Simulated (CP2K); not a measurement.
**C2H4SiZn (SMILES C=[C]1[SiH2][Zn]1): MNDO**

What is the energy difference between two shapes of C2H4SiZn at MNDO? 

The calculation is run with CP2K 2026.2.

4 further runs of the same task are left out: 2 that didn't finish, 2 set aside as unsound or not needed.

## Step 1: The molecule

The species is C2H4SiZn (8 atoms), meant as a singlet with charge 0. As SMILES, `C=[C]1[SiH2][Zn]1`. Geometry: a rough force-field guess.

Bond lengths: C1–C2 1.264 Å, C2–Si3 1.823 Å, C2–Zn4 1.991 Å, Si3–Zn4 2.208 Å, C1–H5 1.130 Å, C1–H6 1.103 Å, Si3–H7 1.496 Å, Si3–H8 1.415 Å. Some angles: C1–C2–Si3 149.0°, C1–C2–Zn4 140.4°, Si3–C2–Zn4 70.6°, C2–Si3–Zn4 58.3°, C2–Zn4–Si3 51.2°, C2–C1–H5 121.4°, C2–C1–H6 124.4°, C2–Si3–H7 109.7°, C2–Si3–H8 111.7°, Zn4–Si3–H7 122.1°.

## Step 2: Energy and gradient at MNDO

Contents of run.inp:

```
&GLOBAL
   PROJECT run
   RUN_TYPE ENERGY_FORCE
   PRINT_LEVEL MEDIUM
&END GLOBAL

&FORCE_EVAL
   METHOD Quickstep
   &DFT
      CHARGE 0
      MULTIPLICITY 1
      # Quickstep
      &QS
         METHOD MNDO
         EPS_DEFAULT 1.0E-10
         &SE
            &COULOMB
               CUTOFF [angstrom] 50
               RC_RANGE [angstrom] 0
            &END COULOMB
            &EXCHANGE
               CUTOFF [angstrom] 50
               RC_RANGE [angstrom] 0
            &END EXCHANGE
         &END SE
      &END QS
      &POISSON
         PERIODIC NONE
         POISSON_SOLVER ANALYTIC
      &END POISSON
      # SCF settings
      &SCF
         SCF_GUESS ATOMIC
         EPS_SCF 1.0E-07
         MAX_SCF 80
         ADDED_MOS 2
         &DIAGONALIZATION
            ALGORITHM STANDARD
         &END DIAGONALIZATION
         &MIXING
            METHOD DIRECT_P_MIXING
            ALPHA 0.4
         &END MIXING
         &SMEAR ON
            METHOD FERMI_DIRAC
            ELECTRONIC_TEMPERATURE [K] 300
         &END SMEAR
      &END SCF
      # extra output
      &PRINT
         &MOMENTS
            PERIODIC F
            REFERENCE COM
            MAX_MOMENT 1
         &END MOMENTS
         &MO ON
            ENERGIES T
            OCCUPATION_NUMBERS T
            NDIGITS 6
            &EACH
               QS_SCF 0
            &END EACH
            ADD_LAST NUMERIC
         &END MO
         &HIRSHFELD OFF
         &END HIRSHFELD
      &END PRINT
   &END DFT
   # atoms, cell and kinds
   &SUBSYS
      # box in angstrom
      &CELL
         ABC [angstrom] 11.7 12.5 10.7
         PERIODIC NONE
      &END CELL
      &COORD
         C     -0.896600     1.180400    -0.050400
         C      0.056800     0.367200    -0.214300
         Si     0.789700    -1.269600     0.114900
         Zn     1.844100     0.254900    -1.085000
         H     -0.900300     2.193500    -0.551600
         H     -1.808300     0.963700     0.531500
         H      1.027400    -1.431000     1.583300
         H     -0.020700    -2.316200    -0.384300
      &END COORD
      &TOPOLOGY
         &CENTER_COORDINATES
         &END CENTER_COORDINATES
      &END TOPOLOGY
   &END SUBSYS
   # extra output
   &PRINT
      &FORCES ON
      &END FORCES
   &END PRINT
&END FORCE_EVAL
```

Started as:

```sh
OMP_NUM_THREADS=1 cp2k.psmp run.inp > run.out
```

Standard output, shortened:

```text
CP2K| version string:                                       CP2K version 2026.2
[...]
 GLOBAL| Method name                                                        CP2K
[...]
 GLOBAL| Run type                                                   ENERGY_FORCE
[...]
                             - Atoms:                                          8
[...]
                             - Spherical basis functions:                     20
[...]
 Number of electrons:                                                         18
[...]
     1 P_Mix/Diag. 0.40E+00    0.0     0.81300950       -10.7187275211 -1.07E+01
[...]
    36 DIIS/Diag.  0.62E-07    0.0     0.00000008       -15.6557875230 -3.91E-14
  *** SCF run converged in    36 steps ***
  Core-core repulsion energy [eV]:                            802.47833604394123
  Core Hamiltonian energy [eV]:                              -631.92982820686484
  Two-electron integral energy [eV]:                        -1193.12830340632399
  Electronic energy [eV]:                                   -1228.49397991002684
  Electronic entropic energy:                                  -0.00000000000000
  Fermi energy:                                                -0.04740925109426
  Total energy [eV]:                                         -426.01564386608555
  Atomic reference energy [eV]:                               431.25547180112574
  Heat of formation [kcal/mol]:                               120.83331230051512
[...]
 SE_DIPOLE| Moment [Debye]         -2.34914608      -0.03181802       1.44331324
 SE_DIPOLE| Derivative [a.u.]       0.00000000       0.00000000       0.00000000
 ENERGY| Total FORCE_EVAL ( QS ) energy [hartree]            -15.655787523038580
 FORCES| Atomic forces [hartree/bohr]
 FORCES|   Atom     x               y               z               |f|
 FORCES|      1 -6.41864800E-02  5.87241491E-02  1.54193059E-03   8.70103870E-02
 FORCES|      2  9.73803713E-02 -7.49081919E-02 -1.79165729E-02   1.24157873E-01
 FORCES|      3 -4.25475125E-02  1.59932522E-02  4.12153099E-02   6.13577762E-02
 FORCES|      4 -2.48269362E-03  3.99288020E-03 -1.31870164E-03   4.88321963E-03
 FORCES|      5 -6.13251528E-03 -1.68862816E-02  1.45475002E-02   2.31167474E-02
 FORCES|      6  1.75140992E-03  7.08427719E-03 -2.58028503E-03   7.74030302E-03
 FORCES|      7  6.90796525E-04 -6.59790641E-04 -3.85529880E-02   3.85648209E-02
 FORCES|      8  1.55266236E-02  6.65970547E-03  3.06380694E-03   1.71701669E-02
 FORCES| Sum    -1.38777878E-16  5.41233725E-16 -4.16333634E-17
 FORCES| Total atomic force                                       5.60291514E-16
[...]
```

Run time: 0.44 s. Hardware: 1 thread of Arm Neoverse N1, shared host; peak memory 0.14 GiB.

## Step 3: The distorted shape, same level

Contents of job.inp:

```
&GLOBAL
    PROJECT job
    RUN_TYPE ENERGY_FORCE
    PRINT_LEVEL MEDIUM
&END GLOBAL
&FORCE_EVAL
    METHOD Quickstep
    &DFT
        CHARGE 0
        MULTIPLICITY 1
        ! Quickstep
        &QS
            METHOD MNDO
            EPS_DEFAULT 1.0E-10
            &SE
                &COULOMB
                    CUTOFF [angstrom] 50
                    RC_RANGE [angstrom] 0
                &END COULOMB
                &EXCHANGE
                    CUTOFF [angstrom] 50
                    RC_RANGE [angstrom] 0
                &END EXCHANGE
            &END SE
        &END QS
        &POISSON
            PERIODIC NONE
            POISSON_SOLVER ANALYTIC
        &END POISSON
        ! SCF settings
        &SCF
            SCF_GUESS ATOMIC
            EPS_SCF 1.0E-07
            MAX_SCF 80
            ADDED_MOS 2
            &DIAGONALIZATION
                ALGORITHM STANDARD
            &END DIAGONALIZATION
            &MIXING
                METHOD DIRECT_P_MIXING
                ALPHA 0.4
            &END MIXING
            &SMEAR ON
                METHOD FERMI_DIRAC
                ELECTRONIC_TEMPERATURE [K] 300
            &END SMEAR
        &END SCF
        &PRINT
            &MOMENTS
                PERIODIC F
                REFERENCE COM
                MAX_MOMENT 1
            &END MOMENTS
            &MO ON
                ENERGIES T
                OCCUPATION_NUMBERS T
                NDIGITS 6
                &EACH
                    QS_SCF 0
                &END EACH
                ADD_LAST NUMERIC
            &END MO
            &HIRSHFELD OFF
            &END HIRSHFELD
        &END PRINT
    &END DFT
    &SUBSYS
        &CELL
            ABC [angstrom] 11.7 12.5 10.7
            PERIODIC NONE
        &END CELL
        &COORD
            C     -0.896600     1.180400    -0.050400
            C      0.056800     0.367200    -0.214300
            Si     0.578818    -1.574502     0.354882
            Zn     1.844100     0.254900    -1.085000
            H     -0.900300     2.193500    -0.551600
            H     -1.808300     0.963700     0.531500
            H      1.027400    -1.431000     1.583300
            H     -0.020700    -2.316200    -0.384300
        &END COORD
        &TOPOLOGY
            &CENTER_COORDINATES
            &END CENTER_COORDINATES
        &END TOPOLOGY
    &END SUBSYS
    ! extra output
    &PRINT
        &FORCES ON
        &END FORCES
    &END PRINT
&END FORCE_EVAL
```

Started as:

```sh
OMP_NUM_THREADS=1 cp2k.psmp -i job.inp -o job.out
```

Standard output, shortened:

```text
CP2K| version string:                                       CP2K version 2026.2
[...]
 GLOBAL| Method name                                                        CP2K
[...]
 GLOBAL| Run type                                                   ENERGY_FORCE
[...]
                             - Atoms:                                          8
[...]
                             - Spherical basis functions:                     20
[...]
 Number of electrons:                                                         18
[...]
     1 P_Mix/Diag. 0.40E+00    0.0     0.74413352       -10.7064948230 -1.07E+01
[...]
    35 DIIS/Diag.  0.84E-07    0.0     0.00000009       -15.6010004483 -7.46E-14
  *** SCF run converged in    35 steps ***
  Core-core repulsion energy [eV]:                            788.14842260564080
  Core Hamiltonian energy [eV]:                              -631.18922134002844
  Two-electron integral energy [eV]:                        -1162.96802601955915
  Electronic energy [eV]:                                   -1212.67323434980790
  Electronic entropic energy:                                  -0.00000000000000
  Fermi energy:                                                -0.05585048646226
  Total energy [eV]:                                         -424.52481174416732
  Atomic reference energy [eV]:                               431.25547180112574
  Heat of formation [kcal/mol]:                               155.21272048121642
[...]
 SE_DIPOLE| Moment [Debye]         -0.05743021       2.84727164      -1.04992142
 SE_DIPOLE| Derivative [a.u.]       0.00000000       0.00000000       0.00000000
 ENERGY| Total FORCE_EVAL ( QS ) energy [hartree]            -15.601000448269531
[...]
```

It took 0.44 s on 1 thread of Arm Neoverse N1, shared host; peak memory 0.14 GiB.

## Step 4: Summary of results

Level: MNDO.

```
                                                  quantity           value
                                 first shape: total energy    -15.65579 Eh
                                first shape: dipole moment          2.76 D
                                  first shape: HOMO energy        -7.66 eV
                                  first shape: LUMO energy        -0.39 eV
                                first shape: HOMO–LUMO gap         7.27 eV
    first shape: heat of formation at this unrelaxed shape  120.8 kcal/mol
                     first shape: largest force on an atom      6.384 eV/Å
                             distorted shape: total energy    -15.60100 Eh
                            distorted shape: dipole moment          3.04 D
                              distorted shape: HOMO energy        -6.67 eV
                              distorted shape: LUMO energy        -0.62 eV
                            distorted shape: HOMO–LUMO gap         6.05 eV
distorted shape: heat of formation at this unrelaxed shape  155.2 kcal/mol
                 distorted shape: largest force on an atom      8.835 eV/Å
                    energy change with the atoms displaced        1.491 eV
```

**Reading.** With the atoms displaced the energy rises by 1.49 eV (34 kcal/mol). The first shape isn't relaxed at this level, so the change isn't measured from a minimum. 
